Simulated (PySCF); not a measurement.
# CBr2F2: NMR shieldings, spin-spin couplings, relativistic core levels, part 2 of 2

PySCF 2.14.0. Atoms count from 0. The steps go on from the part before.

## (8) NMR shieldings: PBE/pcJ-1 Br:dyall-v2z, spin-free

Job settings and geometry (Å):

```
{"job": {"kind": "hnmr", "xc": "PBE", "basis": {"default": "pcJ-1", "Br": "dyall-v2z"}, "rel": "sf"}, "charge": 0, "multiplicity": 1}
F     -1.329777     0.203331    -0.359855
C     -0.097139    -0.003056     0.065516
F     -0.126288    -0.148667     1.377210
Br     0.593838    -1.621684    -0.740252
Br     0.996859     1.529610    -0.380830
```

With the program's defaults for keys left out, this is: PBE/pcJ-1 Br:dyall-v2z GIAO NMR shielding, spin-free X2C, Gaussian nuclei, gas phase.

Standard output:

```text
spin-free SCF
coarse grid: 30448 points
cycle   1  E = -5449.5562805666  dE =  5.532e-01  |g| = 8.778e-01  |ddm| = 2.205e+00
cycle   2  E = -5449.0590318595  dE =  4.972e-01  |g| = 1.889e+00  |ddm| = 1.382e+00
cycle   3  E = -5449.6687480181  dE = -6.097e-01  |g| = 1.527e-01  |ddm| = 1.054e+00
cycle   4  E = -5449.6685055479  dE =  2.425e-04  |g| = 1.458e-01  |ddm| = 2.290e-01
cycle   5  E = -5449.6724634773  dE = -3.958e-03  |g| = 3.235e-02  |ddm| = 1.502e-01
cycle   6  E = -5449.6726804793  dE = -2.170e-04  |g| = 2.174e-03  |ddm| = 3.025e-02
cycle   7  E = -5449.6726814050  dE = -9.257e-07  |g| = 7.360e-04  |ddm| = 2.824e-03
final grid: 60568 points
cycle   8  E = -5449.6731581441  dE = -1.377e-07  |g| = 1.671e-03  |ddm| = 1.783e-03
cycle   9  E = -5449.6731575829  dE =  5.612e-07  |g| = 1.778e-03  |ddm| = 2.514e-03
cycle  10  E = -5449.6731581094  dE = -5.264e-07  |g| = 1.042e-03  |ddm| = 2.366e-03
cycle  11  E = -5449.6731583547  dE = -2.453e-07  |g| = 2.571e-04  |ddm| = 9.219e-04
cycle  12  E = -5449.6731583655  dE = -1.074e-08  |g| = 2.803e-05  |ddm| = 2.121e-04
cycle  13  E = -5449.6731583655  dE = -6.912e-11  |g| = 5.761e-06  |ddm| = 1.737e-05
converged SCF energy = -5449.6731583655
check of the scalar solution
cycle   1  E = -5449.6731583655  dE = -5.450e+03  |FDS-SDF| = 5.761e-06
cycle   2  E = -5449.6731583655  dE =  6.366e-12  |FDS-SDF| = 1.095e-05
converged, E = -5449.6731583655

Field gradients (au) and densities at the nuclei (bohr^-3)
atom        Vxx        Vyy        Vzz        centre      nuclear mean
  0 F     -1.4037    -1.4459     2.8497        450.431        450.412
  1 C     -0.0343    -0.1104     0.1447        126.191        126.189
  2 F     -1.4039    -1.4455     2.8494        450.431        450.412
  3 Br    -4.2860    -4.3487     8.6348      40849.206      40789.272
  4 Br    -4.2854    -4.3475     8.6329      40849.205      40789.271
without picture change
  3 Br                           8.9286                     66308.372
  4 Br                           8.9267                     66308.370

Core orbital energies (eV)
atom   shell        mean    spread
  3 Br 1s       -13301.735   0.000
  3 Br 2s        -1730.840   0.000
  3 Br 3s         -237.488   0.000
  3 Br 4s          -20.678   0.000
  3 Br 2p        -1526.658   0.135
  3 Br 3p         -173.005   0.431
  3 Br 3d          -66.341   0.437
  4 Br 1s       -13301.735   0.000
  4 Br 2s        -1730.841   0.000
  4 Br 3s         -237.488   0.000
  4 Br 4s          -20.679   0.000
  4 Br 2p        -1526.658   0.135
  4 Br 3p         -173.006   0.431
  4 Br 3d          -66.342   0.437

Shielding tensors (ppm)
atom      isotropic    diamagn.    paramagn.     s11        s22        s33       span
  0 F       137.76      472.28     -334.52      94.05     120.47     198.77     104.73
  1 C        18.17      236.61     -218.44      11.41      11.43      31.68      20.27
  2 F       137.73      472.29     -334.56      94.09     120.52     198.59     104.50
  3 Br     1251.55     3135.32    -1883.76     305.92     554.28    2894.46    2588.54
  4 Br     1252.38     3135.33    -1882.95     307.29     555.63    2894.22    2586.93
```

Wall time 27 s (1 thread of Arm Neoverse N1, shared host); peak memory 0.86 GiB.

## (9) Spin-spin couplings: PBE/pcJ-1 Br:dyall-v2z, spin-free

Job settings and geometry (Å):

```
{"job": {"kind": "hj", "xc": "PBE", "basis": {"default": "pcJ-1", "Br": "dyall-v2z"}, "rel": "sf", "atoms": [3]}, "charge": 0, "multiplicity": 1}
F     -1.329777     0.203331    -0.359855
C     -0.097139    -0.003056     0.065516
F     -0.126288    -0.148667     1.377210
Br     0.593838    -1.621684    -0.740252
Br     0.996859     1.529610    -0.380830
```

Level: PBE/pcJ-1 Br:dyall-v2z indirect spin-spin coupling, X2C without spin-orbit coupling, Gaussian nuclei, gas phase.

Standard output:

```text
spin-free SCF
coarse grid: 30448 points
cycle   1  E = -5449.5562805666  dE =  5.532e-01  |g| = 8.778e-01  |ddm| = 2.205e+00
cycle   2  E = -5449.0590318595  dE =  4.972e-01  |g| = 1.889e+00  |ddm| = 1.382e+00
cycle   3  E = -5449.6687480181  dE = -6.097e-01  |g| = 1.527e-01  |ddm| = 1.054e+00
cycle   4  E = -5449.6685055479  dE =  2.425e-04  |g| = 1.458e-01  |ddm| = 2.290e-01
cycle   5  E = -5449.6724634773  dE = -3.958e-03  |g| = 3.235e-02  |ddm| = 1.502e-01
cycle   6  E = -5449.6726804793  dE = -2.170e-04  |g| = 2.174e-03  |ddm| = 3.025e-02
cycle   7  E = -5449.6726814050  dE = -9.257e-07  |g| = 7.360e-04  |ddm| = 2.824e-03
final grid: 60568 points
cycle   8  E = -5449.6731581441  dE = -1.377e-07  |g| = 1.671e-03  |ddm| = 1.783e-03
cycle   9  E = -5449.6731575829  dE =  5.612e-07  |g| = 1.778e-03  |ddm| = 2.514e-03
cycle  10  E = -5449.6731581094  dE = -5.264e-07  |g| = 1.042e-03  |ddm| = 2.366e-03
cycle  11  E = -5449.6731583547  dE = -2.453e-07  |g| = 2.571e-04  |ddm| = 9.219e-04
cycle  12  E = -5449.6731583655  dE = -1.074e-08  |g| = 2.803e-05  |ddm| = 2.121e-04
cycle  13  E = -5449.6731583655  dE = -6.912e-11  |g| = 5.761e-06  |ddm| = 1.737e-05
converged SCF energy = -5449.6731583655
two-component SCF
cycle   1  E = -5449.6731583652  dE = -5.450e+03  |FDS-SDF| = 5.761e-06
cycle   2  E = -5449.6731583652  dE =  1.091e-11  |FDS-SDF| = 1.095e-05
converged, E = -5449.6731583652

Indirect spin-spin couplings
  i        j     bonds      J/Hz   K/1e19 T2/J   anisotropy/Hz
  3  79Br   0  19F    2      -81.52      -28.68       443.1
  3  79Br   1  13C    1     -270.17     -355.71       316.3
  3  79Br   2  19F    2      -81.49      -28.67       443.4
  3  79Br   4  79Br   2     -159.55     -210.16       545.0
```

Run time: 49 s. Hardware: 1 thread of Arm Neoverse N1, shared host; peak memory 0.74 GiB.

## (10) Shieldings side by side

| run | Br3 | Br4 | C1 | F0 | F2 | time |
| --- | --- | --- | --- | --- | --- | --- |
| step 3, PBE/pcJ-1 Br:dyall-v2z, spin–orbit | 1603.6 | 1604.3 | 85.0 | 145.9 | 145.8 | 75 s |
| step 6, PBE/pcJ-1 Br:dyall-v2z, non-relativistic | 1304.3 | 1305.1 | 20.0 | 139.7 | 139.7 | 20 s |
| step 8, PBE/pcJ-1 Br:dyall-v2z, spin-free | 1251.6 | 1252.4 | 18.2 | 137.8 | 137.7 | 27 s |

## (11) Outcome

What follows sums up all 2 parts.

```
                                                                    quantity                                                    value
                                                                 point group                                                      C2v
                                        rotational constants (main isotopes)                                     3.24, 1.13, 0.98 GHz
energy from spin-orbit coupling (step 3, PBE/pcJ-1 Br:dyall-v2z, spin–orbit)                                               -0.1567 Eh
                     shieldings (step 3, PBE/pcJ-1 Br:dyall-v2z, spin–orbit)  F0 145.9, C1 85.0, F2 145.8, Br3 1603.6, Br4 1604.3 ppm
energy from spin-orbit coupling (step 4, PBE/pcJ-1 Br:dyall-v2z, spin–orbit)                                               -0.1567 Eh
       largest reduced coupling (step 4, PBE/pcJ-1 Br:dyall-v2z, spin–orbit)                Br3–C1: J = -229.0 Hz, K = -301·10¹⁹ T²/J
       Br3 3d5/2 binding energy (step 5, PBE/pcJ-1 Br:dyall-v2z, spin–orbit)                                   76.6 eV, 3d3/2 77.7 eV
energy from spin-orbit coupling (step 5, PBE/pcJ-1 Br:dyall-v2z, spin–orbit)                                               -0.1567 Eh
               shieldings (step 6, PBE/pcJ-1 Br:dyall-v2z, non-relativistic)  F0 139.7, C1 20.0, F2 139.7, Br3 1304.3, Br4 1305.1 ppm
 largest reduced coupling (step 7, PBE/pcJ-1 Br:dyall-v2z, non-relativistic)                Br3–C1: J = -238.0 Hz, K = -313·10¹⁹ T²/J
                      shieldings (step 8, PBE/pcJ-1 Br:dyall-v2z, spin-free)  F0 137.8, C1 18.2, F2 137.7, Br3 1251.6, Br4 1252.4 ppm
        largest reduced coupling (step 9, PBE/pcJ-1 Br:dyall-v2z, spin-free)                Br3–C1: J = -270.2 Hz, K = -356·10¹⁹ T²/J
```

**Reading.** The optimisation took 5 steps and gained 0.026 eV; among the close pairs (by a distance rule), C1–Br3 changed most, from 1.983 to 1.936 Å. No frequency check was run at this level, so the end point may be a saddle. Br3 (with its equivalent atoms) moves most between the runs, by 352 ppm; the labels say what changes from run to run.
